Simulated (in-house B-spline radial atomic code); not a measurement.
# Mt³⁺: a fraction of an electron removed from 6d

How does the B3LYP energy of Mt³⁺ change when part of an electron is removed from 6d?

Method: non-relativistic B3LYP, spin-polarised, spherical fractional occupations, point nucleus, basis-set limit. Code: in-house B-spline radial atomic code version 1.

### 1 The atom as given

- element: meitnerium (Z = 109)
- charge: +3
- electrons: 106
- configuration: [Rn] 5f14 6d5 7s1
- Hamiltonian: non-relativistic
- nucleus: point

Outer shells as boxes (Hund's rule):

[Rn] 5f14 6d5 7s1
```
[Rn] core
5f [↑↓][↑↓][↑↓][↑↓][↑↓][↑↓][↑↓]
6d [↑ ][↑ ][↑ ][↑ ][↑ ]
7s [↑ ]
```

Where spins are not typed, each open shell is filled with up spins first.

### 2 The start, at fraction 0

Settings, as recorded:

```ini
Z = 109
electrons = 106.0
configuration = [Rn] 5f14 6d5 7s1
hamiltonian = nr
method = b3lyp
spin_polarised = True
```

Results of the run (chosen fields of its result record, rounded):

```text
status: converged
scf [iteration, energy, orbital gradient]:
  - [1, -38375.9781502, 1.5]
  - [2, -38378.0855737, 0.59]
  - [3, -38388.3161103, 0.0489]
  - [4, -38388.3647342, 0.0141]
  - [5, -38388.3704148, 0.00493]
  - [6, -38388.3709599, 0.00093]
  - [7, -38388.3709656, 0.000118]
  - [8, -38388.3709657, 7.09e-05]
  - [9, -38388.3709659, 3.49e-06]
  - [10, -38388.3709659, 1.75e-07]
energy [hartree]: {"total": -38388.3709659, "kinetic": 38382.0385864, "nuclear": -90903.7013779, "coulomb": 14708.3250325, "exact_exchange": -113.797668124, "xc": -461.235538755}
orbitals [hartree, bohr; first row names the columns]:
  - ["name", "occ", "eps", "<r>", "<r^2>", "<1/r>", "r_max", "density_at_nucleus", "spin_orbit_zeta"]
  - ["1s up", 1.0, -5257.1874, 0.013857, 0.00025644, 108.43, 0.0092069, 408030.0, "-"]
  - ["1s down", 1.0, -5257.1866, 0.013857, 0.00025644, 108.43, 0.0092069, 408030.0, "-"]
  - ["2s up", 1.0, -946.41392, 0.057632, 0.0038879, 25.902, 0.049579, 46515.0, "-"]
  - ["2s down", 1.0, -946.40334, 0.057632, 0.0038879, 25.902, 0.049579, 46515.0, "-"]
  - ["2p up", 3.0, -920.7054, 0.048509, 0.0028426, 25.953, 0.038295, "-", 135.82]
  - ["2p down", 3.0, -920.69633, 0.048509, 0.0028426, 25.953, 0.038295, "-", 135.82]
  - ["3s up", 1.0, -253.97134, 0.14164, 0.02283, 10.357, 0.1326, 11112.0, "-"]
  - ["3s down", 1.0, -253.9665, 0.14163, 0.022829, 10.357, 0.1326, 11112.0, "-"]
  - ["3p up", 3.0, -240.91025, 0.13378, 0.020661, 10.331, 0.12381, "-", 31.807]
  - ["3p down", 3.0, -240.90603, 0.13378, 0.020661, 10.331, 0.12381, "-", 31.808]
  - ["3d up", 5.0, -216.54026, 0.11516, 0.015395, 10.3, 0.095821, "-", 5.4713]
  - ["3d down", 5.0, -216.53348, 0.11516, 0.015395, 10.3, 0.095823, "-", 5.4711]
  - ["4s up", 1.0, -71.529781, 0.29336, 0.096669, 4.8543, 0.2829, 3204.7, "-"]
  - ["4s down", 1.0, -71.522865, 0.29335, 0.096661, 4.8544, 0.28291, 3204.6, "-"]
  - ["4p up", 3.0, -65.1258, 0.29046, 0.095421, 4.7875, 0.27841, "-", 8.9152]
  - ["4p down", 3.0, -65.118584, 0.29045, 0.095412, 4.7876, 0.27841, "-", 8.915]
  - ["4d up", 5.0, -53.107904, 0.28186, 0.090976, 4.6608, 0.26432, "-", 1.432]
  - ["4d down", 5.0, -53.098173, 0.28186, 0.090975, 4.6607, 0.26433, "-", 1.4319]
  - ["5s up", 1.0, -17.988718, 0.57809, 0.37276, 2.3731, 0.55683, 919.81, "-"]
  - ["5s down", 1.0, -17.971432, 0.57816, 0.3728, 2.3723, 0.55696, 918.85, "-"]
  - ["5p up", 3.0, -15.214848, 0.59323, 0.39415, 2.2893, 0.56631, "-", 2.4382]
  - ["5p down", 3.0, -15.197727, 0.59323, 0.39408, 2.2887, 0.56645, "-", 2.4361]
  - ["4f up", 7.0, -36.189402, 0.26063, 0.078121, 4.4769, 0.21731, "-", 0.33603]
  - ["4f down", 7.0, -36.182119, 0.26062, 0.078112, 4.477, 0.21731, "-", 0.33606]
  - ["5d up", 5.0, -10.194085, 0.63041, 0.44949, 2.1085, 0.5869, "-", 0.3455]
  - ["5d down", 5.0, -10.174175, 0.63023, 0.44905, 2.1083, 0.58714, "-", 0.34527]
  - ["6s up", 1.0, -3.8169391, 1.2359, 1.6974, 1.049, 1.1441, 189.07, "-"]
  - ["6s down", 1.0, -3.688151, 1.2278, 1.6767, 1.0587, 1.1376, 194.04, "-"]
  - ["6p up", 3.0, -2.9219871, 1.3433, 2.0141, 0.95803, 1.2213, "-", 0.43939]
  - ["6p down", 3.0, -2.7712862, 1.3346, 1.9904, 0.96742, 1.2127, "-", 0.4523]
  - ["5f up", 7.0, -3.8425246, 0.73953, 0.63613, 1.7477, 0.6344, "-", 0.057292]
  - ["5f down", 7.0, -3.8160301, 0.73528, 0.62753, 1.7552, 0.63408, "-", 0.057777]
  - ["6d up", 5.0, -1.5221379, 1.6876, 3.2211, 0.75191, 1.4584, "-", 0.041904]
  - ["7s up", 1.0, -1.0583242, 2.7774, 8.5437, 0.45144, 2.57, 34.264, "-"]
sum_r [bohr^k]: {"-1": 833.9789, "1": 54.52371, "2": 59.60381}
density_at_nucleus [bohr^-3]: 939972.5
spin_density_at_nucleus [bohr^-3]: 29.84339
mass_velocity [hartree]: -12313.61
darwin [hartree]: 8570.224
```

Wall time 0.26 s (1 thread, shared host).

### 3 0.04 electron removed from 6d

Settings, as recorded:

```ini
Z = 109
electrons = 105.96
configuration = [Rn] 5f14 6d4.96 7s1
hamiltonian = nr
method = b3lyp
spin_polarised = True
```

From the record:

```text
status: converged
iterations: 10
energy [hartree]: {"total": -38388.3097416, "kinetic": 38381.9780969, "nuclear": -90901.4400781, "coulomb": 14706.1599969, "exact_exchange": -113.790985649, "xc": -461.216771618}
orbitals [hartree, bohr; first row names the columns]:
  - ["name", "occ", "eps", "<r>"]
  - ["1s up", 1.0, -5257.2082, 0.013857]
  - ["1s down", 1.0, -5257.2074, 0.013857]
  - ["2s up", 1.0, -946.43475, 0.057632]
  - ["2s down", 1.0, -946.42422, 0.057632]
  - ["2p up", 3.0, -920.72624, 0.048509]
  - ["2p down", 3.0, -920.71722, 0.048509]
  - ["3s up", 1.0, -253.99207, 0.14164]
  - ["3s down", 1.0, -253.98725, 0.14163]
  - ["3p up", 3.0, -240.93099, 0.13378]
  - ["3p down", 3.0, -240.92679, 0.13378]
  - ["3d up", 5.0, -216.56102, 0.11516]
  - ["3d down", 5.0, -216.55427, 0.11516]
  - ["4s up", 1.0, -71.55045, 0.29336]
  - ["4s down", 1.0, -71.543557, 0.29335]
  - ["4p up", 3.0, -65.146466, 0.29046]
  - ["4p down", 3.0, -65.139278, 0.29045]
  - ["4d up", 5.0, -53.128562, 0.28186]
  - ["4d down", 5.0, -53.118874, 0.28186]
  - ["5s up", 1.0, -18.009245, 0.57809]
  - ["5s down", 1.0, -17.992023, 0.57816]
  - ["5p up", 3.0, -15.235362, 0.59323]
  - ["5p down", 3.0, -15.218312, 0.59323]
  - ["4f up", 7.0, -36.210071, 0.26063]
  - ["4f down", 7.0, -36.202819, 0.26062]
  - ["5d up", 5.0, -10.214568, 0.63041]
  - ["5d down", 5.0, -10.194743, 0.63022]
  - ["6s up", 1.0, -3.8362535, 1.2355]
  - ["6s down", 1.0, -3.7081055, 1.2276]
  - ["6p up", 3.0, -2.9408052, 1.3428]
  - ["6p down", 3.0, -2.7909147, 1.3341]
  - ["5f up", 7.0, -3.8629143, 0.73948]
  - ["5f down", 7.0, -3.8365359, 0.73525]
  - ["6d up", 4.96, -1.5390818, 1.6856]
  - ["7s up", 1.0, -1.0718806, 2.7709]
sum_r [bohr^k]: {"-1": 833.9582, "1": 54.43548, "2": 59.37936}
energy_minus_base [hartree]: 0.061224265
```

Wall time 0.25 s (1 thread, shared host).

energy_minus_base is the energy less that of the reference run.

### 4 0.15 electron removed from 6d

Settings, as recorded:

```ini
Z = 109
electrons = 105.85
configuration = [Rn] 5f14 6d4.85 7s1
hamiltonian = nr
method = b3lyp
spin_polarised = True
```

From the record:

```text
status: converged
iterations: 10
energy [hartree]: {"total": -38388.137872, "kinetic": 38381.808278, "nuclear": -90895.1896397, "coulomb": 14700.1810954, "exact_exchange": -113.772701226, "xc": -461.16490438}
orbitals [hartree, bohr; first row names the columns]:
  - ["name", "occ", "eps", "<r>"]
  - ["1s up", 1.0, -5257.2657, 0.013857]
  - ["1s down", 1.0, -5257.2649, 0.013857]
  - ["2s up", 1.0, -946.49233, 0.057632]
  - ["2s down", 1.0, -946.48192, 0.057632]
  - ["2p up", 3.0, -920.78384, 0.048509]
  - ["2p down", 3.0, -920.77494, 0.048509]
  - ["3s up", 1.0, -254.04938, 0.14164]
  - ["3s down", 1.0, -254.04461, 0.14163]
  - ["3p up", 3.0, -240.98832, 0.13378]
  - ["3p down", 3.0, -240.98416, 0.13378]
  - ["3d up", 5.0, -216.61838, 0.11516]
  - ["3d down", 5.0, -216.61172, 0.11516]
  - ["4s up", 1.0, -71.607571, 0.29336]
  - ["4s down", 1.0, -71.60074, 0.29335]
  - ["4p up", 3.0, -65.203577, 0.29046]
  - ["4p down", 3.0, -65.196468, 0.29044]
  - ["4d up", 5.0, -53.185651, 0.28186]
  - ["4d down", 5.0, -53.176083, 0.28186]
  - ["5s up", 1.0, -18.065965, 0.57808]
  - ["5s down", 1.0, -18.048925, 0.57816]
  - ["5p up", 3.0, -15.292045, 0.59322]
  - ["5p down", 3.0, -15.275196, 0.59322]
  - ["4f up", 7.0, -36.267191, 0.26063]
  - ["4f down", 7.0, -36.260028, 0.26062]
  - ["5d up", 5.0, -10.271164, 0.6304]
  - ["5d down", 5.0, -10.251577, 0.63021]
  - ["6s up", 1.0, -3.8895808, 1.2347]
  - ["6s down", 1.0, -3.7632173, 1.2269]
  - ["6p up", 3.0, -2.9927574, 1.3412]
  - ["6p down", 3.0, -2.8451211, 1.3327]
  - ["5f up", 7.0, -3.9192481, 0.73933]
  - ["5f down", 7.0, -3.8931947, 0.73517]
  - ["6d up", 4.85, -1.5858673, 1.6802]
  - ["7s up", 1.0, -1.1093428, 2.7533]
sum_r [bohr^k]: {"-1": 833.9008, "1": 54.19424, "2": 58.76981}
energy_minus_base [hartree]: 0.23309391
```

Wall time 0.25 s (1 thread, shared host).

### 5 0.34 electron removed from 6d

Settings, as recorded:

```ini
Z = 109
electrons = 105.66
configuration = [Rn] 5f14 6d4.66 7s1
hamiltonian = nr
method = b3lyp
spin_polarised = True
```

From the record:

```text
status: converged
iterations: 10
energy [hartree]: {"total": -38387.8288318, "kinetic": 38381.5028476, "nuclear": -90884.2846719, "coulomb": 14689.7688931, "exact_exchange": -113.74145202, "xc": -461.074448524}
orbitals [hartree, bohr; first row names the columns]:
  - ["name", "occ", "eps", "<r>"]
  - ["1s up", 1.0, -5257.3661, 0.013857]
  - ["1s down", 1.0, -5257.3653, 0.013857]
  - ["2s up", 1.0, -946.59277, 0.057632]
  - ["2s down", 1.0, -946.5826, 0.057632]
  - ["2p up", 3.0, -920.88434, 0.048509]
  - ["2p down", 3.0, -920.87565, 0.048509]
  - ["3s up", 1.0, -254.14935, 0.14164]
  - ["3s down", 1.0, -254.14466, 0.14163]
  - ["3p up", 3.0, -241.08831, 0.13378]
  - ["3p down", 3.0, -241.08424, 0.13378]
  - ["3d up", 5.0, -216.71844, 0.11516]
  - ["3d down", 5.0, -216.71194, 0.11516]
  - ["4s up", 1.0, -71.70719, 0.29336]
  - ["4s down", 1.0, -71.700474, 0.29335]
  - ["4p up", 3.0, -65.303181, 0.29046]
  - ["4p down", 3.0, -65.296215, 0.29044]
  - ["4d up", 5.0, -53.285215, 0.28186]
  - ["4d down", 5.0, -53.275864, 0.28186]
  - ["5s up", 1.0, -18.164857, 0.57808]
  - ["5s down", 1.0, -18.148143, 0.57815]
  - ["5p up", 3.0, -15.390872, 0.59321]
  - ["5p down", 3.0, -15.37438, 0.59321]
  - ["4f up", 7.0, -36.366814, 0.26063]
  - ["4f down", 7.0, -36.359809, 0.26062]
  - ["5d up", 5.0, -10.369832, 0.63038]
  - ["5d down", 5.0, -10.350674, 0.6302]
  - ["6s up", 1.0, -3.9824125, 1.2331]
  - ["6s down", 1.0, -3.8592143, 1.2256]
  - ["6p up", 3.0, -3.083179, 1.3386]
  - ["6p down", 3.0, -2.9395248, 1.3304]
  - ["5f up", 7.0, -4.0174437, 0.73906]
  - ["5f down", 7.0, -3.9919714, 0.73503]
  - ["6d up", 4.66, -1.6673221, 1.671]
  - ["7s up", 1.0, -1.1746694, 2.7242]
sum_r [bohr^k]: {"-1": 833.8008, "1": 53.78218, "2": 57.74241}
energy_minus_base [hartree]: 0.542134108
```

Wall time 0.25 s (1 thread, shared host).

### 6 0.43 electron removed from 6d

Settings, as recorded:

```ini
Z = 109
electrons = 105.57
configuration = [Rn] 5f14 6d4.57 7s1
hamiltonian = nr
method = b3lyp
spin_polarised = True
```

From the record:

```text
status: converged
iterations: 10
energy [hartree]: {"total": -38387.6770253, "kinetic": 38381.3527809, "nuclear": -90879.0717619, "coulomb": 14684.7999891, "exact_exchange": -113.726803923, "xc": -461.031229498}
orbitals [hartree, bohr; first row names the columns]:
  - ["name", "occ", "eps", "<r>"]
  - ["1s up", 1.0, -5257.4141, 0.013857]
  - ["1s down", 1.0, -5257.4133, 0.013857]
  - ["2s up", 1.0, -946.64078, 0.057632]
  - ["2s down", 1.0, -946.63073, 0.057632]
  - ["2p up", 3.0, -920.93238, 0.048509]
  - ["2p down", 3.0, -920.92379, 0.048509]
  - ["3s up", 1.0, -254.19712, 0.14164]
  - ["3s down", 1.0, -254.19248, 0.14163]
  - ["3p up", 3.0, -241.1361, 0.13378]
  - ["3p down", 3.0, -241.13207, 0.13378]
  - ["3d up", 5.0, -216.76627, 0.11516]
  - ["3d down", 5.0, -216.75983, 0.11516]
  - ["4s up", 1.0, -71.754795, 0.29336]
  - ["4s down", 1.0, -71.748135, 0.29335]
  - ["4p up", 3.0, -65.350779, 0.29045]
  - ["4p down", 3.0, -65.343883, 0.29044]
  - ["4d up", 5.0, -53.332794, 0.28186]
  - ["4d down", 5.0, -53.323548, 0.28186]
  - ["5s up", 1.0, -18.212101, 0.57807]
  - ["5s down", 1.0, -18.195547, 0.57815]
  - ["5p up", 3.0, -15.438085, 0.59321]
  - ["5p down", 3.0, -15.421768, 0.59321]
  - ["4f up", 7.0, -36.414421, 0.26063]
  - ["4f down", 7.0, -36.407494, 0.26062]
  - ["5d up", 5.0, -10.416967, 0.63037]
  - ["5d down", 5.0, -10.398018, 0.63019]
  - ["6s up", 1.0, -4.0266973, 1.2324]
  - ["6s down", 1.0, -3.9050351, 1.2251]
  - ["6p up", 3.0, -3.126307, 1.3374]
  - ["6p down", 3.0, -2.9845781, 1.3293]
  - ["5f up", 7.0, -4.0643448, 0.73893]
  - ["5f down", 7.0, -4.0391566, 0.73496]
  - ["6d up", 4.57, -1.7061846, 1.6667]
  - ["7s up", 1.0, -1.2058825, 2.7108]
sum_r [bohr^k]: {"-1": 833.753, "1": 53.58897, "2": 57.26644}
energy_minus_base [hartree]: 0.693940567
```

It took 0.25 s on 1 thread, shared host.

(Part 1 of 2 ends here.)
